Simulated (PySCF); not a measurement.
# C10H14Br2CrO4 (-2) (quintet): open-shell or spin-flip excitations

Programs: PySCF 2.14.0, with routines of our own; each step states its level. All values are computed. Atoms count from 0.

## 1. The system as given

31 atoms, charge -2, multiplicity 5; geometry from: GFN2-xTB.

## 2. Open-shell or spin-flip excitations: unrestricted TDA PBE0/def2-SVP Cr:def2-TZVP in water

What the job is given:

```
{"job": {"kind": "uabs", "xc": "PBE0", "basis": {"default": "def2-SVP", "Cr": "def2-TZVP"}, "nstates": 15, "tda": true, "pol": false, "solvent": "water"}, "charge": -2, "multiplicity": 5}
Cr    -0.001930     0.001790    -0.003790
Br    -0.003110    -0.001560     3.062880
Br    -0.004560     0.008160    -3.065380
O      2.003900    -0.039750    -0.123570
C      2.781220     0.963110    -0.044730
C      4.273720     0.658340    -0.016680
C      2.380020     2.304920    -0.000450
C      1.052230     2.751110     0.043420
C      0.799090     4.253240     0.017240
O      0.023280     2.008460     0.120390
H      4.859750     1.570600    -0.014480
H      4.496750     0.074260     0.875110
H      4.526250     0.054370    -0.886750
H      3.156710     3.055700     0.000210
H      1.730980     4.807470     0.017440
H      0.202910     4.525050     0.887080
H      0.224300     4.497790    -0.874870
O     -2.008610     0.040490    -0.120460
C     -2.783480    -0.964160    -0.040480
C     -4.276510    -0.663590    -0.007030
C     -2.379320    -2.305360    -0.000030
C     -1.050560    -2.748990     0.038930
C     -0.793710    -4.250360     0.009140
O     -0.023260    -2.004180     0.115130
H     -4.859790    -1.577560    -0.000850
H     -4.497840    -0.078620     0.884720
H     -4.534520    -0.061790    -0.877000
H     -3.154500    -3.057760     0.001520
H     -1.724290    -4.807000    -0.000430
H     -0.204240    -4.524250     0.882810
H     -0.210870    -4.489930    -0.879070
```

Level: unrestricted TDA PBE0/def2-SVP Cr:def2-TZVP, vertical, IEF-PCM water (non-equilibrium linear response), core orbitals frozen in the response.

Launch:

```console
> OMP_NUM_THREADS=4 python excited_run.py task.json out
```

One launch serves the whole session: the jobs run in the order shown.

**Question.** How long does this first job take on 4 threads of Arm Neoverse V1, shared host, and how much memory does it need?

About 11 min, with a peak of 3.7 GiB.
